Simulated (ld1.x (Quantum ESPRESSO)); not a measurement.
# Sn: generating and testing an ultrasoft potential

Task: generate the file, and judge it by its errors in other configurations, its logarithmic derivatives, its ghosts and its cutoff.

The numbers are computed with ld1.x (Quantum ESPRESSO) 7.5 (PBE, scalar-relativistic, spin-unpolarised reference atom).

## 1. Settings

Typed settings, in words:

```
element                 : tin (Sn, Z = 50)
type                    : ultrasoft
frozen core             : [Kr]
valence charge          : 14
reference configuration : 4d10 5s2 5p2
partial waves           : 5s (bound): rcut 1.60, rcutus 1.85 bohr; 5s channel at -0.3 Ry: rcut 1.60, rcutus 1.85 bohr; 5p (bound): rcut 1.55, rcutus 2.10 bohr; 5p channel at 0.9 Ry: rcut 1.55, rcutus 2.10 bohr; 4d (bound): rcut 0.85, rcutus 0.95 bohr; 4d channel at 0.55 Ry: rcut 0.85, rcutus 0.95 bohr
local potential         : all-electron potential smoothed inside 0.95 bohr (lloc = -1)
core correction         : a·sin(br)/r model core inside 0.90 bohr
augmentation charge     : built from norm-conserving waves at rcut, not smoothed further
```

## 2. The generation run

Input file Sn.in:

```
 &input
   title='Sn', zed=50., rel=1, dft='PBE', iswitch=3,
   config='[Kr] 4d10 5s2 5p2',
   nld=3, rlderiv=2.30, eminld=-4.0, emaxld=5.0, deld=0.02
 /
 &inputp
   pseudotype=3, tm=.true., lloc=-1, rcloc=0.95,
   nlcc=.true., rcore=0.90,
   file_pseudopw='Sn.UPF', file_wfcaegen='ae.wfc', file_wfcncgen='nc.wfc', file_beta='beta', file_chi='chi', file_wfcusgen='us.wfc'
 /
6
5S  1  0   2.00   0.00  1.60  1.85  0.0
5S  1  0   0.00  -0.30  1.60  1.85  0.0
5P  2  1   2.00   0.00  1.55  2.10  0.0
5P  2  1   0.00   0.90  1.55  2.10  0.0
4D  3  2  10.00   0.00  0.85  0.95  0.0
4D  3  2   0.00   0.55  0.85  0.95  0.0
 &test
   configts(1)='4d10 5s2 5p2'
 /
```

Launch:

```bash
ld1.x < Sn.in > Sn.out
```

Output in Sn.out (without the banner and most projector matrices):

```text
     Program LD1 v.7.5
     --------------------------- All-electron run ----------------------------

     Sn
     scalar relativistic calculation

     atomic number is 50.00
     dft =PBE   lsd =0 sic =0 latt =0  beta=0.20 tr2=1.0E-14
     Exchange-correlation= PBE
                           (   1   4   3   4   0   0   0)
     mesh =1243 r(mesh) = 100.78374 a.u. xmin = -7.00 dx = 0.01250
     1 Ry =  13.60569312 eV, c = 137.03599908

     n l     nl                  e(Ry)          e(Ha)          e(eV)
     1 0     1S 1( 2.00)     -2132.5094     -1066.2547    -29014.2686
     2 0     2S 1( 2.00)      -321.9321      -160.9660     -4380.1088
     2 1     2P 1( 6.00)      -288.9932      -144.4966     -3931.9523
     3 0     3S 1( 2.00)       -62.1247       -31.0624      -845.2497
     3 1     3P 1( 6.00)       -51.3616       -25.6808      -698.8107
     4 0     4S 1( 2.00)        -9.8437        -4.9218      -133.9301
     4 1     4P 1( 6.00)        -6.5928        -3.2964       -89.7001
     3 2     3D 1(10.00)       -34.7961       -17.3980      -473.4246
     4 2     4D 1(10.00)        -1.8991        -0.9496       -25.8391
     5 0     5S 1( 2.00)        -0.7753        -0.3877       -10.5488
     5 1     5P 1( 2.00)        -0.2715        -0.1358        -3.6941

     final scf error:  8.2E-15 reached in  31 iterations

     Etot =  -12354.410875 Ry,   -6177.205437 Ha, -168090.323077 eV

     Ekin =   12899.149735 Ry,    6449.574868 Ha,  175501.872843 eV
     Encl =  -29875.374000 Ry,  -14937.687000 Ha, -406475.170578 eV
     Eh   =    4951.344976 Ry,    2475.672488 Ha,   67366.480290 eV
     Exc  =    -329.531586 Ry,    -164.765793 Ha,   -4483.505633 eV

     normalization and overlap integrals

     s(1S/1S) =  1.000000  <r> =   0.0291  <r2> =    0.0011  r(max) =   0.0188
     s(2S/2S) =  1.000000  <r> =   0.1255  <r2> =    0.0186  r(max) =   0.1054
     s(2P/2P) =  1.000000  <r> =   0.1096  <r2> =    0.0147  r(max) =   0.0853
     s(3S/3S) =  1.000000  <r> =   0.3393  <r2> =    0.1317  r(max) =   0.3090
     s(3P/3P) =  1.000000  <r> =   0.3377  <r2> =    0.1323  r(max) =   0.3013
     s(4S/4S) =  1.000000  <r> =   0.8186  <r2> =    0.7582  r(max) =   0.7412
     s(4P/4P) =  1.000000  <r> =   0.8859  <r2> =    0.8969  r(max) =   0.7890
     s(3D/3D) =  1.000000  <r> =   0.3146  <r2> =    0.1175  r(max) =   0.2498
     s(4D/4D) =  1.000000  <r> =   1.0991  <r2> =    1.4383  r(max) =   0.8829
     s(5S/5S) =  1.000000  <r> =   2.3966  <r2> =    6.5684  r(max) =   2.0147
     s(5P/5P) =  1.000000  <r> =   3.2510  <r2> =   12.4120  r(max) =   2.5548

     ------------------------ End of All-electron run ------------------------

     --------------------- Generating US pseudopotential ---------------------

      Generating local potential from pseudized AE potential:
      Matching radius rcloc =   0.9500

      Local pseudo, rcloc= 0.940 Estimated cut-off energy=    28.19 Ry

      Computing core charge for nlcc:

       r > 0.91 : true rho core
       r < 0.91 : rho core = a sin(br)/r    a=  18.64  b=   2.68

      Integrated core pseudo-charge :   9.80

      Wfc   5S  rcut= 1.589  Using Troullier-Martins method
      Wfc-us  5S rcutus= 1.846  Estimated cut-off energy=    12.55 Ry

      Wfc   5S  rcut= 1.589  Using Troullier-Martins method
      Wfc-us  5S rcutus= 1.846  Estimated cut-off energy=    13.13 Ry

      Wfc   5P  rcut= 1.550  Using Troullier-Martins method
      Wfc-us  5P rcutus= 2.092  Estimated cut-off energy=    16.39 Ry

      Wfc   5P  rcut= 1.550  Using Troullier-Martins method
      Wfc-us  5P rcutus= 2.092  Estimated cut-off energy=    17.96 Ry

      Wfc   4D  rcut= 0.850  Using Troullier-Martins method
      Wfc-us  4D rcutus= 0.940  Estimated cut-off energy=   126.51 Ry

      Wfc   4D  rcut= 0.850  Using Troullier-Martins method
      Wfc-us  4D rcutus= 0.940  Estimated cut-off energy=   131.58 Ry

     ------------------- End of pseudopotential generation -------------------

     [... the all-electron block is printed once more ...]


     Computing logarithmic derivative in   2.29733
     Computing logarithmic derivative in   2.29733
     Computing the partial wave expansion
     R is outside the sphere for l=    0 j= 0.00
     R is outside the sphere for l=    0 j= 0.00
     R is outside the sphere for l=    1 j= 0.00
     R is outside the sphere for l=    1 j= 0.00
     R is outside the sphere for l=    2 j= 0.00
     R is outside the sphere for l=    2 j= 0.00

     ---------------------- Testing the pseudopotential ----------------------

     Sn
     scalar relativistic calculation

     atomic number is 50.00   valence charge is 14.00
     dft =PBE   lsd =0 sic =0 latt =0  beta=0.20 tr2=1.0E-14
     mesh =1243 r(mesh) = 100.78374 xmin = -7.00 dx = 0.01250

     n l     nl             e AE (Ry)        e PS (Ry)    De AE-PS (Ry)
     3 2     4D   1(10.00)       -1.89914       -1.89916        0.00001
     1 0     5S   1( 2.00)       -0.77532       -0.77533        0.00000
     2 1     5P   1( 2.00)       -0.27151       -0.27151        0.00000

     eps = 5.3E-15  iter =  4

     Etot =  -12354.410875 Ry,   -6177.205437 Ha, -168090.323077 eV
     Etotps =  -156.165986 Ry,     -78.082993 Ha,   -2124.746484 eV

     Ekin =     109.264704 Ry,      54.632352 Ha,    1486.622029 eV
     Encl =    -357.510113 Ry,    -178.755056 Ha,   -4864.172882 eV
     Ehrt =     119.931994 Ry,      59.965997 Ha,    1631.757911 eV
     Ecxc =     -40.792469 Ry,     -20.396235 Ha,    -555.009817 eV
     (Ecc =     -17.912097 Ry,      -8.956049 Ha,    -243.706497 eV)
     Epseu=      12.939898 Ry,       6.469949 Ha,     176.056275 eV

     ---------------------- End of pseudopotential test ----------------------
```

Wall time 1.8 s (1 thread of Neoverse-V1, shared host). (Generation and the later configuration tests together.)

Partial waves on a coarse radial grid (AE all-electron, PS pseudo):

```tsv
r (bohr)	4d AE	4d PS
0.105	-0.3197	0.0119
0.210	-0.5408	0.0869
0.315	-0.2941	0.2505
0.420	0.1321	0.4773
0.525	0.5235	0.7088
0.630	0.8029	0.8891
0.735	0.9639	0.9941
0.840	1.0292	1.0336
0.945	1.0273	1.0273
1.050	0.9833	0.9833
1.155	0.9155	0.9155
1.260	0.8365	0.8365
1.365	0.7542	0.7542
1.470	0.6736	0.6736
1.575	0.5975	0.5975
1.680	0.5272	0.5272
1.785	0.4635	0.4635
1.890	0.4062	0.4062
1.995	0.3552	0.3552
2.100	0.3101	0.3101
2.205	0.2704	0.2704
2.310	0.2354	0.2354
2.415	0.2048	0.2048
2.520	0.1780	0.1780
2.625	0.1547	0.1547
2.730	0.1343	0.1343
```

## 3. Testing the new file in other configurations

Input file Sn.test.in:

```
 &input
   title='Sn', zed=50., rel=1, dft='PBE', iswitch=2,
   config='[Kr] 4d10 5s2 5p2'
 /
 &test
   file_pseudo='Sn.UPF', nconf=8,
   configts(1)='4d10 5s2 5p2',
   configts(2)='4d10 5s2 5p1',
   configts(3)='4d10 5s2 5p0',
   configts(4)='4d10 5s1 5p0',
   configts(5)='4d10 5s1 5p2',
   configts(6)='4d10 5s1 5p3',
   configts(7)='4d9 5s2 5p3',
   configts(8)='4d9 5s2 5p2'
 /
```

Launch:

```bash
ld1.x < Sn.test.in > Sn.test.out
```

Sn.test.out, the pseudopotential blocks:

```text
     ---------------------- Testing the pseudopotential ----------------------

     Sn
     scalar relativistic calculation

     atomic number is 50.00   valence charge is 14.00
     dft =PBE   lsd =0 sic =0 latt =0  beta=0.20 tr2=1.0E-14
     mesh =1243 r(mesh) = 100.78374 xmin = -7.00 dx = 0.01250

     n l     nl             e AE (Ry)        e PS (Ry)    De AE-PS (Ry)
     3 2     4D   1(10.00)       -1.89914       -1.89916        0.00001
     1 0     5S   1( 2.00)       -0.77532       -0.77533        0.00000
     2 1     5P   1( 2.00)       -0.27151       -0.27151        0.00000

     eps = 5.3E-15  iter =  4

     Etot =  -12354.410875 Ry,   -6177.205437 Ha, -168090.323077 eV
     Etotps =  -156.165986 Ry,     -78.082993 Ha,   -2124.746484 eV

     Ekin =     109.264704 Ry,      54.632352 Ha,    1486.622029 eV
     Encl =    -357.510113 Ry,    -178.755056 Ha,   -4864.172882 eV
     Ehrt =     119.931994 Ry,      59.965997 Ha,    1631.757911 eV
     Ecxc =     -40.792469 Ry,     -20.396235 Ha,    -555.009817 eV
     (Ecc =     -17.912097 Ry,      -8.956049 Ha,    -243.706497 eV)
     Epseu=      12.939898 Ry,       6.469949 Ha,     176.056275 eV

     ---------------------- End of pseudopotential test ----------------------

     ---------------------- Testing the pseudopotential ----------------------

     Sn
     [...]
     n l     nl             e AE (Ry)        e PS (Ry)    De AE-PS (Ry)
     3 2     4D   1(10.00)       -2.48469       -2.48521        0.00052
     1 0     5S   1( 2.00)       -1.30909       -1.30907       -0.00002
     2 1     5P   1( 1.00)       -0.75374       -0.75385        0.00011

     eps = 8.1E-16  iter =  9

     Etot =  -12353.905608 Ry,   -6176.952804 Ha, -168083.448573 eV
     Etotps =  -155.660566 Ry,     -77.830283 Ha,   -2117.869893 eV
     dEtot_ae =       0.505267 Ry
     dEtot_ps =       0.505420 Ry,   Delta E=      -0.000153 Ry

     [...]
     ---------------------- End of pseudopotential test ----------------------

     ---------------------- Testing the pseudopotential ----------------------

     Sn
     [...]
     n l     nl             e AE (Ry)        e PS (Ry)    De AE-PS (Ry)
     3 2     4D   1(10.00)       -3.17575       -3.17716        0.00140
     1 0     5S   1( 2.00)       -1.91763       -1.91771        0.00008
     2 1     5P   1( 0.00)       -1.30765       -1.30807        0.00042

     eps = 2.1E-15  iter =  9

     Etot =  -12352.880119 Ry,   -6176.440059 Ha, -168069.496083 eV
     Etotps =  -154.634580 Ry,     -77.317290 Ha,   -2103.910640 eV
     dEtot_ae =       1.530756 Ry
     dEtot_ps =       1.531406 Ry,   Delta E=      -0.000650 Ry

     [...]
     ---------------------- End of pseudopotential test ----------------------

     ---------------------- Testing the pseudopotential ----------------------

     Sn
     [...]
     n l     nl             e AE (Ry)        e PS (Ry)    De AE-PS (Ry)
     3 2     4D   1(10.00)       -4.04706       -4.04718        0.00011
     1 0     5S   1( 1.00)       -2.64311       -2.64426        0.00115
     2 1     5P   1( 0.00)       -1.96962       -1.97045        0.00083

     eps = 2.1E-16  iter =  9

     Etot =  -12350.603760 Ry,   -6175.301880 Ha, -168038.524645 eV
     Etotps =  -152.357244 Ry,     -76.178622 Ha,   -2072.925908 eV
     dEtot_ae =       3.807115 Ry
     dEtot_ps =       3.808742 Ry,   Delta E=      -0.001628 Ry

     [...]
     ---------------------- End of pseudopotential test ----------------------

     ---------------------- Testing the pseudopotential ----------------------

     Sn
     [...]
     n l     nl             e AE (Ry)        e PS (Ry)    De AE-PS (Ry)
     3 2     4D   1(10.00)       -2.59312       -2.59145       -0.00167
     1 0     5S   1( 1.00)       -1.37450       -1.37504        0.00054
     2 1     5P   1( 2.00)       -0.80556       -0.80554       -0.00001

     eps = 3.6E-15  iter = 14

     Etot =  -12353.343403 Ry,   -6176.671702 Ha, -168075.799389 eV
     Etotps =  -155.098104 Ry,     -77.549052 Ha,   -2110.217206 eV
     dEtot_ae =       1.067471 Ry
     dEtot_ps =       1.067882 Ry,   Delta E=      -0.000411 Ry

     [...]
     ---------------------- End of pseudopotential test ----------------------

     ---------------------- Testing the pseudopotential ----------------------

     Sn
     [...]
     n l     nl             e AE (Ry)        e PS (Ry)    De AE-PS (Ry)
     3 2     4D   1(10.00)       -2.00782       -2.00587       -0.00195
     1 0     5S   1( 1.00)       -0.83895       -0.83949        0.00054
     2 1     5P   1( 3.00)       -0.31727       -0.31721       -0.00006

     eps = 2.1E-15  iter = 18

     Etot =  -12353.897991 Ry,   -6176.948995 Ha, -168083.344936 eV
     Etotps =  -155.652763 Ry,     -77.826382 Ha,   -2117.763731 eV
     dEtot_ae =       0.512884 Ry
     dEtot_ps =       0.513223 Ry,   Delta E=      -0.000339 Ry

     [...]
     ---------------------- End of pseudopotential test ----------------------

     ---------------------- Testing the pseudopotential ----------------------

     Sn
     [...]
     n l     nl             e AE (Ry)        e PS (Ry)    De AE-PS (Ry)
     3 2     4D   1( 9.00)       -2.32176       -2.34371        0.02195  !
     1 0     5S   1( 2.00)       -0.91758       -0.91584       -0.00174
     2 1     5P   1( 3.00)       -0.35217       -0.35268        0.00051

     eps = 5.5E-15  iter = 12

     Etot =  -12352.612679 Ry,   -6176.306339 Ha, -168065.857372 eV
     Etotps =  -154.357250 Ry,     -77.178625 Ha,   -2100.137374 eV
     dEtot_ae =       1.798196 Ry
     dEtot_ps =       1.808736 Ry,   Delta E=      -0.010540 Ry

     [...]
     ---------------------- End of pseudopotential test ----------------------

     ---------------------- Testing the pseudopotential ----------------------

     Sn
     [...]
     n l     nl             e AE (Ry)        e PS (Ry)    De AE-PS (Ry)
     3 2     4D   1( 9.00)       -2.93573       -2.95916        0.02343  !
     1 0     5S   1( 2.00)       -1.48133       -1.47973       -0.00159
     2 1     5P   1( 2.00)       -0.87023       -0.87120        0.00097

     eps = 7.8E-15  iter =  9

     Etot =  -12352.008099 Ry,   -6176.004049 Ha, -168057.631642 eV
     Etotps =  -153.751804 Ry,     -76.875902 Ha,   -2091.899858 eV
     dEtot_ae =       2.402776 Ry
     dEtot_ps =       2.414183 Ry,   Delta E=      -0.011406 Ry

     [...]
     ---------------------- End of pseudopotential test ----------------------
```

The tests as a table, with energies relative to 4d10 5s2 5p2.

```tsv
valence configuration	charge	ΔE all-electron (eV)	error AE − PS (meV)
4d10 5s2 5p1	+1	6.875	-2.1
4d10 5s2 5p0	+2	20.827	-8.8
4d10 5s1 5p0	+3	51.798	-22
4d10 5s1 5p2	+1	14.524	-5.6
4d10 5s1 5p3	0	6.978	-4.6
4d9 5s2 5p3	0	24.466	-143
4d9 5s2 5p2	+1	32.691	-155
```

## 4. Logarithmic derivatives

Taken from the files of the generation run. The phase is arctan(r·u′/u) with u = r·R, unwrapped, with energies in Ry. A pole is an energy at which the radial function vanishes at the test radius. The pseudo phase is shifted by a multiple of π to meet the all-electron one at the reference energy. Levels narrower than the energy grid can be missing from the poles. The last column is the largest difference on the grid between −1 and +1 Ry.

| channel | radius (bohr) | reference (Ry) | poles AE | poles PS | window around the reference with phases within 0.05 rad (Ry) | largest difference near zero (rad) |
| --- | --- | --- | --- | --- | --- | --- |
| s | 2.30 | -0.78 | 1.74 | 1.50, 1.86 | below 1.5 | 0.001 |
| p | 2.30 | -0.27 | 3.29 | 3.16 | below 4.4 | 0.000 |
| d | 2.30 | -1.90 | -1.72 | -1.72 | the whole range | 0.000 |

Phases (rad) along the scan:

```tsv
E (Ry)	s AE	s PS	d AE	d PS
-4.00	1.290	1.290	1.338	1.338
-3.52	1.258	1.257	1.315	1.315
-3.04	1.212	1.211	1.278	1.278
-2.56	1.142	1.141	1.195	1.195
-2.08	1.022	1.022	0.372	0.371
-1.60	0.777	0.777	-1.651	-1.651
-1.12	0.180	0.180	-1.775	-1.775
-0.64	-0.708	-0.708	-1.841	-1.841
-0.16	-1.162	-1.162	-1.904	-1.904
0.32	-1.356	-1.356	-1.984	-1.984
0.80	-1.459	-1.460	-2.107	-2.107
1.28	-1.525	-1.530	-2.327	-2.327
1.76	-1.573	-4.700	-2.784	-2.784
2.24	-1.612	-4.746	-3.531	-3.530
2.72	-1.646	-4.780	-4.072	-4.072
3.20	-1.679	-4.812	-4.332	-4.332
3.68	-1.714	-4.844	-4.469	-4.469
4.16	-1.753	-4.880	-4.553	-4.552
4.64	-1.802	-4.921	-4.609	-4.609
```

## 5. Cutoff and ghost test in a Bessel basis

This step uses the generator's waves and projectors in a separate script. Basis: spherical Bessel functions vanishing at 20 bohr, q² up to the cutoff; potential fixed at the reference.

All-electron valence levels (Ry): 5s -0.7753, 5p -0.2715, 4d -1.8991. The lowest levels of each channel (Ry) by cutoff; the last column sums, over occupied levels, occupation times the distance from the level at 400 Ry. A positive value at high cutoff is not a bound level.

```tsv
cutoff (Ry)	s #1	s #2	p #1	p #2	d #1	f #1	Σ f·Δε (mRy)
8	-8.8493	-0.7557	-0.2702	0.0224	-0.0248	0.1045	18787.4
18	-20.9607	-0.7749	-0.2716	-0.0381	-0.5400	0.1045	13594.7
30	-26.6874	-0.7753	-3.2215	-0.2715	-1.0955	0.1045	8038.3
50	-31.4874	-0.7753	-5.9149	-0.2715	-1.6810	0.1045	2183.3
80	-32.5684	-0.7753	-7.3389	-0.2715	-1.8688	0.1045	305.6
120	-32.8565	-0.7753	-7.7244	-0.2715	-1.8983	0.1045	10.4
140	-32.8699	-0.7753	-7.7564	-0.2715	-1.8988	0.1045	4.8
180	-32.8788	-0.7753	-7.7738	-0.2715	-1.8990	0.1045	3.3
230	-32.8792	-0.7753	-7.7756	-0.2715	-1.8993	0.1045	0.7
300	-32.8794	-0.7753	-7.7757	-0.2715	-1.8993	0.1045	0.3
400	-32.8794	-0.7753	-7.7758	-0.2715	-1.8993	0.1045	0.0
```

The sum stays within 10 mRy from 140 Ry and within 1 mRy from 230 Ry. The sum leaves out empty levels, which can need more. Ghost test: ghost states, bound below the all-electron valence or empty levels of the same l: s at -447.3 eV, p at -105.8 eV.

## 6. What came out

| quantity | value |
| --- | --- |
| cutoffs for 10 and 1 mRy, occupied levels | 140 Ry and 230 Ry |
| bound ghosts | s at -447.35 eV, p at -105.79 eV |
| largest test error (AE − PS) | -155 meV, for 4d9 5s2 5p2 |
| largest phase difference near zero energy, channels read | 0.001 rad |
| lowest eigenvalue of the overlap (Bessel basis) | 0.413 (s) |

In words: It has a bound ghost (s, p), a state that the atom doesn't have, and that rules the file out. The worst unpolarised test, 4d9 5s2 5p2, is off by 155 meV on 32.7 eV; by total energies transferability rates as poor. It counts as very hard, with 140 Ry needed at the looser tolerance. The slowest occupied level is 4d: taken alone it needs 140 Ry to come within 1 mRy, against 12 Ry for 5s. Near zero energy the phases of the channels with partial waves agree within 0.001 rad. These are tests on the free atom; a crystal test is still owed.
